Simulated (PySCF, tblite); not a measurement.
# C₆H₆BClO₂: Lewis adducts, NMR shifts, part 2 of 4

tblite 0.8.0 and PySCF 2.14.0. Atoms count from 0.

### 11 Optimising the geometry at PBE0-D3(BJ)/ma-def2-SVP

This step treats C6H7BClO2−, `O[BH-](O)c1cccc(Cl)c1`.

Job settings and geometry (Å):

```
{"job": {"xc": "PBE0", "basis": "ma-def2-SVP", "d3": "d3bj", "grid": 1, "kind": "geom"}, "charge": -1, "multiplicity": 1}
O      2.503812     1.357747     0.076735
B      1.894730     0.114602     0.644772
O      2.580072    -1.119380     0.154248
C      0.330560     0.056564     0.207609
C     -0.421524     1.214797     0.025325
C     -1.765298     1.174412    -0.297598
C     -2.413445    -0.041964    -0.446471
C     -1.667944    -1.192082    -0.267374
Cl    -2.481140    -2.733632    -0.453308
C     -0.327305    -1.161635     0.049590
H      3.440651     1.337744     0.269945
H      3.507338    -1.052595     0.380006
H      0.082568     2.163539     0.135233
H     -2.328232     2.090301    -0.440646
H     -3.464406    -0.095328    -0.696275
H      0.237112    -2.073101     0.171805
H      1.950106     0.157674     1.893346
```

The log of the run:

```text
step   0  E = -867.45403904  max force = 0.011515
step   1  E = -867.45758854  max force = 0.003266
step   2  E = -867.45774288  max force = 0.001834
step   3  E = -867.45780154  max force = 0.002291
step   4  E = -867.45788308  max force = 0.001788
step   5  E = -867.45790571  max force = 0.002247
step   6  E = -867.45796139  max force = 0.000813
step   7  E = -867.45796704  max force = 0.000304
optimisation converged
```

It took 3.6 min on 1 thread of Arm Neoverse V1, shared host; peak memory 0.97 GiB.

Relaxation path:

| step | energy from step 0 (eV) | largest force component (eV/Å) |
| --- | --- | --- |
| 0 | 0.0000 | 0.5921 |
| 1 | -0.0966 | 0.1679 |
| 2 | -0.1008 | 0.0943 |
| 3 | -0.1024 | 0.1178 |
| 4 | -0.1046 | 0.0919 |
| 5 | -0.1052 | 0.1155 |
| 6 | -0.1067 | 0.0418 |
| 7 | -0.1069 | 0.0156 |

Distances of close pairs at the start and the end, largest changes first:

| bond | before (Å) | after (Å) | change (Å) |
| --- | --- | --- | --- |
| B1–H16 | 1.251 | 1.271 | +0.021 |
| C4–H12 | 1.080 | 1.094 | +0.014 |
| C9–H15 | 1.079 | 1.093 | +0.014 |
| O0–B1 | 1.496 | 1.483 | -0.013 |
| C7–Cl8 | 1.753 | 1.766 | +0.013 |
| C7–C9 | 1.378 | 1.391 | +0.013 |
| C4–C5 | 1.383 | 1.395 | +0.012 |
| C3–C4 | 1.393 | 1.404 | +0.011 |

The final coordinates are the input of the step that follows.

| at the end point | value |
| --- | --- |
| point group (found at 0.08 Å tolerance) | C1 |
| rotational constants (GHz, main isotopes) | 2.051, 0.660, 0.506 |

### 12 Single point (C₆H₇BClO₂−): wB97X-D3(BJ)/ma-def2-SVP

Geometry: PBE0-D3(BJ)/ma-def2-SVP.

Job settings and geometry (Å):

```
{"job": {"kind": "sp", "xc": "wB97X", "basis": "ma-def2-SVP", "d3": "d3bj", "grid": 2}, "charge": -1, "multiplicity": 1}
O      2.569242     1.254253    -0.055419
B      1.946895     0.051132     0.548765
O      2.541880    -1.230194     0.097457
C      0.367089     0.049768     0.155845
C     -0.358053     1.241108    -0.008813
C     -1.724971     1.242944    -0.286890
C     -2.423495     0.039796    -0.417156
C     -1.704757    -1.143505    -0.265721
Cl    -2.566699    -2.674277    -0.443091
C     -0.342238    -1.153909     0.011697
H      3.352650     1.477416     0.447992
H      3.295022    -1.430847     0.653247
H      0.188020     2.185353     0.077088
H     -2.264216     2.188367    -0.410738
H     -3.493189     0.016768    -0.635113
H      0.202159    -2.096366     0.111085
H      2.044667     0.126554     1.813807
```

The log of the run:

```text
coarse grid: 15744 points
cycle   1  E = -867.9012796918  dE =  1.801e+00  |g| = 9.625e-01  |ddm| = 1.010e+01
cycle   2  E = -867.8907789188  dE =  1.050e-02  |g| = 1.084e+00  |ddm| = 1.268e+01
cycle   3  E = -868.1177548915  dE = -2.270e-01  |g| = 5.295e-02  |ddm| = 8.021e+00
cycle   4  E = -868.1188381326  dE = -1.083e-03  |g| = 2.260e-02  |ddm| = 5.055e-01
cycle   5  E = -868.1189838918  dE = -1.458e-04  |g| = 8.835e-03  |ddm| = 2.264e-01
cycle   6  E = -868.1190083626  dE = -2.447e-05  |g| = 2.916e-03  |ddm| = 6.420e-02
cycle   7  E = -868.1190113456  dE = -2.983e-06  |g| = 7.646e-04  |ddm| = 3.423e-02
final grid: 150224 points
cycle   8  E = -868.2299163122  dE = -3.119e-05  |g| = 5.104e-03  |ddm| = 1.628e-01
cycle   9  E = -868.2299171170  dE = -8.048e-07  |g| = 4.991e-03  |ddm| = 4.704e-02
cycle  10  E = -868.2299215484  dE = -4.431e-06  |g| = 4.187e-04  |ddm| = 2.032e-02
cycle  11  E = -868.2299215932  dE = -4.481e-08  |g| = 1.197e-04  |ddm| = 2.665e-03
cycle  12  E = -868.2299215994  dE = -6.217e-09  |g| = 2.881e-05  |ddm| = 1.229e-03
converged SCF energy = -868.2299215994
```

Run time: 30 s. Hardware: 1 thread of Arm Neoverse V1, shared host; peak memory 1 GiB.

### 13 Geometry optimisation with GFN2-xTB

This step treats C₆H₆BClFO₂−, `O[B-](O)(F)c1cccc(Cl)c1`.

Job settings and geometry (Å):

```
{"job": {"kind": "relax", "xc": "GFN2-xTB", "basis": "xTB"}, "charge": -1, "multiplicity": 1}
O      2.533300     1.317500     0.324100
B      1.906800     0.104700     0.251100
O      2.606600    -1.095100     0.404100
C      0.366300     0.061200     0.032600
C     -0.383400     1.223600    -0.041600
C     -1.769200     1.180700    -0.259600
C     -2.414100    -0.037700    -0.360800
C     -1.659800    -1.209000    -0.240200
Cl    -2.476500    -2.758800    -0.373400
C     -0.304400    -1.187500    -0.038900
H      3.460600     1.326900     0.460200
H      3.530600    -1.040200     0.529800
H      0.119600     2.192400     0.038300
H     -2.326700     2.105500    -0.340100
H     -3.500900    -0.077200    -0.506600
H      0.260600    -2.115500     0.055900
F      1.662900     0.228500     1.729800
```

The log of the run:

```text
step      E/eV     max force
  0    -947.17097    5.728
  1    -948.21846    3.150
  2    -948.87163    1.586
  3    -949.01038    1.198
  4    -949.07897    1.049
  5    -949.14161    0.491
  6    -949.16056    0.463
  7    -949.17033    0.423
  8    -949.18741    0.391
  9    -949.20368    0.362
 10    -949.21479    0.329
 11    -949.22231    0.312
 12    -949.22855    0.197
 13    -949.23206    0.121
 14    -949.23429    0.118
 15    -949.23645    0.128
 16    -949.23935    0.175
 17    -949.24344    0.213
 18    -949.24755    0.180
 19    -949.25070    0.146
 20    -949.25308    0.141
 21    -949.25519    0.124
 22    -949.25707    0.120
 23    -949.25850    0.099
 24    -949.25959    0.071
 25    -949.26063    0.087
 26    -949.26179    0.077
 27    -949.26299    0.081
 28    -949.26413    0.089
 29    -949.26521    0.088
 30    -949.26617    0.086
 31    -949.26686    0.063
 32    -949.26728    0.051
 33    -949.26756    0.042
 34    -949.26779    0.036
 35    -949.26802    0.034
 36    -949.26823    0.033
 37    -949.26842    0.046
 38    -949.26862    0.044
 39    -949.26880    0.027
 40    -949.26892    0.021
 41    -949.26899    0.019
 42    -949.26906    0.020
 43    -949.26913    0.020
 44    -949.26921    0.018
 45    -949.26929    0.020
 46    -949.26940    0.026
 47    -949.26952    0.028
 48    -949.26965    0.030
 49    -949.26977    0.029
 50    -949.26989    0.030
 51    -949.27003    0.030
 52    -949.27017    0.032
 53    -949.27028    0.023
 54    -949.27035    0.016
 55    -949.27040    0.019
 56    -949.27046    0.016
 57    -949.27051    0.017
 58    -949.27056    0.013
 59    -949.27059    0.019
 60    -949.27063    0.021
 61    -949.27067    0.015
 62    -949.27069    0.011
 63    -949.27071    0.008
```

The steps of the relaxation: (not every step is listed)

| step | energy from step 0 (eV) | largest force (eV/Å) |
| --- | --- | --- |
| 0 | 0.0000 | 5.7281 |
| 1 | -1.0475 | 3.1496 |
| 2 | -1.7007 | 1.5856 |
| 3 | -1.8394 | 1.1978 |
| 4 | -1.9080 | 1.0491 |
| 5 | -1.9706 | 0.4912 |
| 6 | -1.9896 | 0.4632 |
| 7 | -1.9994 | 0.4228 |
| 8 | -2.0164 | 0.3914 |
| 13 | -2.0611 | 0.1207 |
| 18 | -2.0766 | 0.1798 |
| 23 | -2.0875 | 0.0989 |
| 28 | -2.0932 | 0.0892 |
| 33 | -2.0966 | 0.0420 |
| 38 | -2.0977 | 0.0438 |
| 43 | -2.0982 | 0.0200 |
| 48 | -2.0987 | 0.0296 |
| 53 | -2.0993 | 0.0227 |
| 58 | -2.0996 | 0.0134 |
| 59 | -2.0996 | 0.0193 |
| 60 | -2.0997 | 0.0215 |
| 61 | -2.0997 | 0.0150 |
| 62 | -2.0997 | 0.0114 |
| 63 | -2.0997 | 0.0082 |

Distances of close pairs at the start and the end, largest changes first:

| bond | before (Å) | after (Å) | change (Å) |
| --- | --- | --- | --- |
| O0–B1 | 1.367 | 1.467 | +0.100 |
| B1–C3 | 1.557 | 1.633 | +0.076 |
| B1–O2 | 1.397 | 1.465 | +0.068 |
| B1–F16 | 1.504 | 1.471 | -0.033 |
| C3–C9 | 1.419 | 1.392 | -0.027 |
| O2–H11 | 0.934 | 0.957 | +0.023 |
| C4–C5 | 1.403 | 1.383 | -0.020 |
| O0–H10 | 0.937 | 0.957 | +0.019 |

The final coordinates are the input of the step that follows.

### 14 Harmonic vibrations with GFN2-xTB

Job settings and geometry (Å):

```
{"job": {"kind": "ir", "xc": "GFN2-xTB", "basis": "xTB"}, "charge": -1, "multiplicity": 1}
O      2.512493     1.335296     0.014826
B      1.912847     0.113724     0.562560
O      2.584145    -1.118839     0.142978
C      0.328594     0.053620     0.172976
C     -0.421480     1.214596     0.012689
C     -1.771383     1.174289    -0.286518
C     -2.419905    -0.041706    -0.430027
C     -1.674165    -1.194328    -0.269000
Cl    -2.487603    -2.731856    -0.447910
C     -0.327409    -1.165018     0.025829
H      3.378266     1.445100     0.407011
H      3.450913    -1.144325     0.547079
H      0.084835     2.162240     0.119496
H     -2.335825     2.090990    -0.411948
H     -3.475154    -0.094477    -0.661088
H      0.239877    -2.075628     0.139525
F      2.033240     0.196371     2.026040
```

The log of the run:

```text
mode    cm-1     km/mol
  1      -6.3      0.20
  2      87.5      1.51
  3      96.6     18.18
  4     105.5      7.30
  5     175.3      0.52
  6     228.0     46.63
  7     241.4     51.52
  8     263.6     87.41
  9     282.8     17.47
 10     331.1     18.31
 11     383.2      5.56
 12     392.9     11.54
 13     421.2     26.70
 14     449.5      2.09
 15     517.0     22.62
 16     535.1     30.51
 17     633.1      8.16
 18     653.9     12.34
 19     692.8    118.37
 20     750.0    161.82
 21     780.4      2.73
 22     848.2    233.89
 23     875.5      3.27
 24     894.5     13.02
 25     900.0    315.70
 26     923.8      0.77
 27     968.0     42.85
 28     983.1    116.67
 29    1100.7     32.86
 30    1107.9     27.17
 31    1121.9     19.11
 32    1180.4      7.37
 33    1190.1    231.05
 34    1248.4      1.35
 35    1316.9      4.42
 36    1405.5     12.47
 37    1445.8      4.36
 38    1557.5     18.46
 39    1588.0      4.88
 40    3023.5     93.46
 41    3060.0     67.57
 42    3089.3     39.83
 43    3100.4     11.18
 44    3648.7      9.10
 45    3652.1     18.81
ZPE 288.644  H(298)-E 321.551  G(298)-E 189.544 kJ/mol  S 442.75 J/(mol K)
```

The strongest bands and the atoms that carry them (share of the mass-weighted mode):

| cm⁻¹ | km/mol | atoms |
| --- | --- | --- |
| 264 | 87.4 | F16 15 %, H11 14 %, H10 14 %, C9 13 % |
| 693 | 118.4 | B1 23 %, F16 14 %, C3 11 %, C7 10 % |
| 750 | 161.8 | B1 34 %, C7 11 % |
| 848 | 233.9 | B1 40 %, O2 13 %, O0 11 % |
| 900 | 315.7 | B1 75 % |
| 983 | 116.7 | H10 46 %, H11 44 % |
| 1190 | 231.1 | B1 28 %, C3 18 %, H11 11 %, H10 11 % |
| 3024 | 93.5 | H13 88 % |

### 15 Relaxing the molecule at PBE0-D3(BJ)/ma-def2-SVP

This step treats C6H6BClFO2−, `O[B-](O)(F)c1cccc(Cl)c1`.

Settings changed since step 14:

```diff
@@ -1,2 +1,2 @@
-{"job": {"kind": "ir", "xc": "GFN2-xTB", "basis": "xTB"}, "charge": -1, "multiplicity": 1}
+{"job": {"xc": "PBE0", "basis": "ma-def2-SVP", "d3": "d3bj", "grid": 1, "kind": "geom"}, "charge": -1, "multiplicity": 1}
 O      2.512493     1.335296     0.014826
```

The log of the run:

```text
step   0  E = -966.62007815  max force = 0.012455
step   1  E = -966.62181350  max force = 0.002877
step   2  E = -966.62185134  max force = 0.002240
step   3  E = -966.62195665  max force = 0.000839
step   4  E = -966.62196108  max force = 0.002471
step   5  E = -966.62211226  max force = 0.001124
step   6  E = -966.62236128  max force = 0.002494
step   7  E = -966.62275495  max force = 0.004412
step   8  E = -966.62318419  max force = 0.003344
step   9  E = -966.62293125  max force = 0.005671
step  10  E = -966.62340463  max force = 0.002546
step  11  E = -966.62350941  max force = 0.003056
step  12  E = -966.62369959  max force = 0.000625
step  13  E = -966.62373063  max force = 0.000772
step  14  E = -966.62376514  max force = 0.000471
step  15  E = -966.62379144  max force = 0.000274
step  16  E = -966.62381492  max force = 0.000197
step  17  E = -966.62383165  max force = 0.000372
step  18  E = -966.62386277  max force = 0.000375
step  19  E = -966.62405784  max force = 0.001017
step  20  E = -966.62408601  max force = 0.000363
step  21  E = -966.62410729  max force = 0.000947
step  22  E = -966.62414199  max force = 0.001245
step  23  E = -966.62420162  max force = 0.001032
step  24  E = -966.62424947  max force = 0.000929
step  25  E = -966.62423938  max force = 0.000639
step  26  E = -966.62423237  max force = 0.000456
step  27  E = -966.62424196  max force = 0.000456
step  28  E = -966.62425523  max force = 0.000589
step  29  E = -966.62426008  max force = 0.000508
step  30  E = -966.62426135  max force = 0.000332
optimisation converged
```

Run time: 16 min. Hardware: 1 thread of Arm Neoverse V1, shared host; peak memory 1.1 GiB.

Along the way: (the energy doesn't fall at every step)

| step | energy from step 0 (eV) | largest force component (eV/Å) |
| --- | --- | --- |
| 0 | 0.0000 | 0.6405 |
| 1 | -0.0472 | 0.1479 |
| 2 | -0.0483 | 0.1152 |
| 3 | -0.0511 | 0.0431 |
| 4 | -0.0512 | 0.1271 |
| 5 | -0.0554 | 0.0578 |
| 6 | -0.0621 | 0.1282 |
| 7 | -0.0728 | 0.2269 |
| 8 | -0.0845 | 0.1720 |
| 9 | -0.0776 | 0.2916 |
| 10 | -0.0905 | 0.1309 |
| 11 | -0.0934 | 0.1571 |
| 12 | -0.0985 | 0.0321 |
| 13 | -0.0994 | 0.0397 |
| 14 | -0.1003 | 0.0242 |
| 15 | -0.1010 | 0.0141 |
| 16 | -0.1017 | 0.0101 |
| 17 | -0.1021 | 0.0191 |
| 18 | -0.1030 | 0.0193 |
| 19 | -0.1083 | 0.0523 |
| 20 | -0.1091 | 0.0187 |
| 21 | -0.1096 | 0.0487 |
| 22 | -0.1106 | 0.0640 |
| 23 | -0.1122 | 0.0531 |
| 24 | -0.1135 | 0.0478 |
| 25 | -0.1132 | 0.0329 |
| 26 | -0.1130 | 0.0234 |
| 27 | -0.1133 | 0.0234 |
| 28 | -0.1137 | 0.0303 |
| 29 | -0.1138 | 0.0261 |
| 30 | -0.1138 | 0.0171 |

Distances of close pairs at the start and the end, largest changes first:

| bond | before (Å) | after (Å) | change (Å) |
| --- | --- | --- | --- |
| O0–B1 | 1.467 | 1.447 | -0.020 |
| C7–Cl8 | 1.749 | 1.763 | +0.015 |
| C9–H15 | 1.079 | 1.093 | +0.014 |
| C4–H12 | 1.080 | 1.094 | +0.014 |
| C7–C9 | 1.379 | 1.392 | +0.013 |
| C3–C4 | 1.391 | 1.404 | +0.013 |
| C5–C6 | 1.386 | 1.398 | +0.012 |
| C5–H13 | 1.084 | 1.095 | +0.011 |

The end geometry stands in the next job.

| at the end point | value |
| --- | --- |
| point group (found at 0.08 Å tolerance) | C1 |
| rotational constants (GHz, main isotopes) | 1.724, 0.534, 0.446 |

### 16 Single point (C6H6BClFO2−): wB97X-D3(BJ)/ma-def2-SVP

Geometry: PBE0-D3(BJ)/ma-def2-SVP.

Job settings and geometry (Å):

```
{"job": {"kind": "sp", "xc": "wB97X", "basis": "ma-def2-SVP", "d3": "d3bj", "grid": 2}, "charge": -1, "multiplicity": 1}
O      2.720799     0.839318    -0.356537
B      2.004064    -0.127898     0.446235
O      2.481437    -1.484235     0.149555
C      0.392825     0.060503     0.188388
C     -0.284464     1.222553     0.591225
C     -1.652270     1.389428     0.377576
C     -2.399087     0.389228    -0.251258
C     -1.729259    -0.762952    -0.651201
Cl    -2.653502    -2.038160    -1.444625
C     -0.363724    -0.935800    -0.443777
H      3.631381     0.535403    -0.402659
H      2.401112    -1.996283     0.957399
H      0.285630     2.011433     1.090409
H     -2.155706     2.305895     0.702692
H     -3.471485     0.497532    -0.425361
H      0.137316    -1.850752    -0.771019
F      2.227151     0.098555     1.875259
```

The log of the run:

```text
coarse grid: 16208 points
cycle   1  E = -967.1308567894  dE =  1.926e+00  |g| = 1.025e+00  |ddm| = 1.050e+01
cycle   2  E = -967.1548667369  dE = -2.401e-02  |g| = 1.074e+00  |ddm| = 1.691e+01
cycle   3  E = -967.3625593225  dE = -2.077e-01  |g| = 5.388e-02  |ddm| = 1.008e+01
cycle   4  E = -967.3635371577  dE = -9.778e-04  |g| = 3.107e-02  |ddm| = 5.567e-01
cycle   5  E = -967.3637718209  dE = -2.347e-04  |g| = 1.152e-02  |ddm| = 2.627e-01
cycle   6  E = -967.3638094042  dE = -3.758e-05  |g| = 2.653e-03  |ddm| = 9.594e-02
cycle   7  E = -967.3638120440  dE = -2.640e-06  |g| = 7.957e-04  |ddm| = 3.817e-02
final grid: 156456 points
cycle   8  E = -967.4896975141  dE = -4.309e-05  |g| = 6.500e-03  |ddm| = 1.873e-01
cycle   9  E = -967.4896974623  dE =  5.176e-08  |g| = 6.894e-03  |ddm| = 2.988e-02
cycle  10  E = -967.4897052651  dE = -7.803e-06  |g| = 4.421e-04  |ddm| = 1.515e-02
cycle  11  E = -967.4897053173  dE = -5.217e-08  |g| = 1.596e-04  |ddm| = 3.090e-03
cycle  12  E = -967.4897053259  dE = -8.673e-09  |g| = 5.649e-05  |ddm| = 1.194e-03
converged SCF energy = -967.4897053259
```

It took 24 s on 1 thread of Arm Neoverse V1, shared host; peak memory 1.1 GiB.

### 17 Single point (F−): wB97X-D3(BJ)/ma-def2-SVP

Geometry: atom.

Job settings and geometry (Å):

```
{"job": {"kind": "sp", "xc": "wB97X", "basis": "ma-def2-SVP", "d3": "d3bj", "grid": 2}, "charge": -1, "multiplicity": 1}
F      0.000000     0.000000     0.000000
```

The log of the run:

```text
coarse grid: 1088 points
cycle   1  E = -99.6468795247  dE = -1.970e-01  |g| = 7.742e-01  |ddm| = 3.991e-01
cycle   2  E = -99.5427245317  dE =  1.042e-01  |g| = 1.192e+00  |ddm| = 1.098e+00
cycle   3  E = -99.7687874726  dE = -2.261e-01  |g| = 3.330e-02  |ddm| = 5.692e-01
cycle   4  E = -99.7689355574  dE = -1.481e-04  |g| = 1.490e-02  |ddm| = 2.511e-02
cycle   5  E = -99.7689662361  dE = -3.068e-05  |g| = 4.641e-04  |ddm| = 9.479e-03
cycle   6  E = -99.7689662681  dE = -3.194e-08  |g| = 2.772e-05  |ddm| = 3.081e-04
final grid: 11608 points
cycle   7  E = -99.7846088574  dE = -7.421e-07  |g| = 4.158e-03  |ddm| = 3.552e-03
cycle   8  E = -99.7846072639  dE =  1.594e-06  |g| = 5.282e-03  |ddm| = 4.561e-03
cycle   9  E = -99.7846116130  dE = -4.349e-06  |g| = 3.537e-05  |ddm| = 2.477e-03
cycle  10  E = -99.7846116134  dE = -3.205e-10  |g| = 2.461e-06  |ddm| = 3.692e-05
converged SCF energy = -99.7846116134
```


[end of part 2 of 4]
